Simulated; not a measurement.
# ClH2OSn: rigid scan of one bond length, by script

How does the energy of ClH2OSn change as one bond is stretched? Aim: a rigid scan of one bond length, for ClH2OSn, run from a script. SMILES: [O][SnH2][Cl].

Program: an electronic-structure code through its Python package. Level of theory: MP2/def2-SVP. These are calculated values, not measurements.

### Step 1. Starting point

Bond lengths: O1–Sn2 1.989 Å, Sn2–Cl3 2.383 Å, Sn2–H4 1.746 Å, Sn2–H5 1.754 Å. Angles: O1–Sn2–Cl3 111.3°, O1–Sn2–H4 109.3°, O1–Sn2–H5 109.1°, Cl3–Sn2–H4 110.8°, Cl3–Sn2–H5 109.8°, H4–Sn2–H5 106.4°.

The script holds or builds the structure itself.

### Step 2. The script

scan.py

```python
# -*- coding: utf-8 -*-
"""Stretching a bond of ClH2OSn, the rest held rigid."""

import dft as az
import matplotlib.pyplot as plt
import numpy as np

geometry_ang = [
    ("O", [-0.3885, -0.4956, 1.888]),
    ("Sn", [0.0829, -0.073, 0.0029]),
    ("Cl", [-1.5452, 1.3493, -0.9996]),
    ("H", [0.2461, -1.5596, -0.8984]),
    ("H", [1.6547, 0.7052, -0.0344]),
]
geometry = az.Crystal.molecule()
for symbol, xyz in geometry_ang:
    geometry = geometry.atom(symbol, xyz)

symbols = [site.symbol for site in geometry.cartesian_sites]
start = np.array([site.position_ang for site in geometry.cartesian_sites])
axis = (start[2] - start[1]) / np.linalg.norm(start[2] - start[1])
moving = [2]
lengths, energies = [2.097, 2.192, 2.288, 2.383, 2.478, 2.574, 2.669, 2.812], []
for length in lengths:
    xyz = start.copy()
    xyz[moving] += (length - np.linalg.norm(start[2] - start[1])) * axis
    point = az.Crystal.molecule()
    for symbol, place in zip(symbols, xyz):
        point = point.atom(symbol, place.tolist())
    model = point.calculation()
    model = model.basis(gaussian="def2-SVP")
    model = model.correlation("mp2").spin("collinear", total=1)
    data = model.run(threads=1).report
    energies.append(data["free_energy_ev"])
    print(f"r = {length:6.3f} A  E = {energies[-1]:.5f} eV  <S^2> = {abs(data['mean_field']['state']['spin_squared']):.3f}")

# quartic fit about the minimum
fit = np.polynomial.Polynomial.fit(lengths, np.array(energies) - min(energies), 4).convert()
roots = [r.real for r in fit.deriv().roots() if abs(r.imag) < 1e-9 and fit.deriv(2)(r.real) > 0]
r_e = min(roots, key=lambda r: abs(r - lengths[int(np.argmin(energies))]))
print(f"minimum of the fit at {r_e:.4f} A, force constant {fit.deriv(2)(r_e):.2f} eV/A^2")
plt.figure(figsize=(4.5, 3))
plt.plot(lengths, np.array(energies) - min(energies), "o-")
plt.xlabel("bond length (A)")
plt.ylabel("E - E(min) (eV)")
plt.tight_layout()
plt.savefig("scan.png", dpi=100)
```

### Step 3. What the engine is handed

The engine receives this input (first run):

```yaml
crystal:
  periodic: [false, false, false]
  atoms:
    - { symbol: O, position_ang: [-0.3885, -0.4956, 1.888] }
    - { symbol: Sn, position_ang: [0.0829, -0.073, 0.0029] }
    - { symbol: Cl, position_ang: [-1.349805193818702, 1.178604076634322, -0.879285957129936] }
    - { symbol: H, position_ang: [0.2461, -1.5596, -0.8984] }
    - { symbol: H, position_ang: [1.6547, 0.7052, -0.0344] }
basis:
  gaussian:
    orbitals: def2-SVP
magnetization:
  spin_polarized: true
  initial_magnetization: 1.0
correlation:
  method: mp2
```

### Step 4. Launch

Started as:

```console
$ python scan.py
```

Output:

```text
r =  2.097 A  E = -20381.45000 eV  <S^2> = 0.759
r =  2.192 A  E = -20381.88941 eV  <S^2> = 0.759
r =  2.288 A  E = -20382.07183 eV  <S^2> = 0.759
r =  2.383 A  E = -20382.07293 eV  <S^2> = 0.760
r =  2.478 A  E = -20381.95264 eV  <S^2> = 0.760
r =  2.574 A  E = -20381.74965 eV  <S^2> = 0.761
r =  2.669 A  E = -20381.49801 eV  <S^2> = 0.761
r =  2.812 A  E = -20381.06878 eV  <S^2> = 0.763
minimum of the fit at 2.3346 A, force constant 16.60 eV/A^2
```

Run time: 39 s. Hardware: 1 thread of Arm Neoverse V1, shared host; peak memory 0.31 GiB.

### Step 5. What changed from run to run

The engine's inputs for some of the other runs:

Run 2, against run 1:

```diff
@@ -6 +6 @@
-    - { symbol: Cl, position_ang: [-1.349805193818702, 1.178604076634322, -0.879285957129936] }
+    - { symbol: Cl, position_ang: [-1.414710770076583, 1.235305262747942, -0.919251463056185] }
```

Run 7, against run 1:

```diff
@@ -6 +6 @@
-    - { symbol: Cl, position_ang: [-1.349805193818702, 1.178604076634322, -0.879285957129936] }
+    - { symbol: Cl, position_ang: [-1.740605084550365, 1.5200049024973799, -1.119920371759561] }
```

Run 8, against run 1:

```diff
@@ -6 +6 @@
-    - { symbol: Cl, position_ang: [-1.349805193818702, 1.178604076634322, -0.879285957129936] }
+    - { symbol: Cl, position_ang: [-1.8383050572332806, 1.6053551089631442, -1.180078975416967] }
```

### Step 6. The runs side by side

The 8 runs, in the order started:

| run | distance (Å) | energy from run 4 (eV) | <S²> | iterations in all | CPU time (s) |
| --- | --- | --- | --- | --- | --- |
| 1 | 2.10 | 0.6229 | 0.76 | 122 | 4.7 |
| 2 | 2.19 | 0.1835 | 0.76 | 94 | 3.8 |
| 3 | 2.29 | 0.0011 | 0.76 | 110 | 4.4 |
| 4 | 2.38 | 0.0000 | 0.76 | 107 | 4.2 |
| 5 | 2.48 | 0.1203 | 0.76 | 128 | 4.6 |
| 6 | 2.57 | 0.3233 | 0.76 | 135 | 4.8 |
| 7 | 2.67 | 0.5749 | 0.76 | 143 | 5.3 |
| 8 | 2.81 | 1.0041 | 0.76 | 163 | 5.9 |

### Step 7. Results

| quantity | value |
| --- | --- |
| bond length at the fit's minimum | 2.3346 Å |
| runs compared | 8 |
| range of energy | 1.004 eV |
| lowest point, distance (Å) | 2.38 |

**Reading.** The lowest point, at 2.38, lies inside the range. The ends stand 0.623 and 1 eV above it. Reading the output:
- The rest of the molecule is held rigid at a force-field or estimated start geometry, and the basis set is modest; single-reference methods fail as a bond breaks.
- def2 sets replace the cores of elements past krypton by effective core potentials.
- The species is open-shell (spin multiplicity 2).
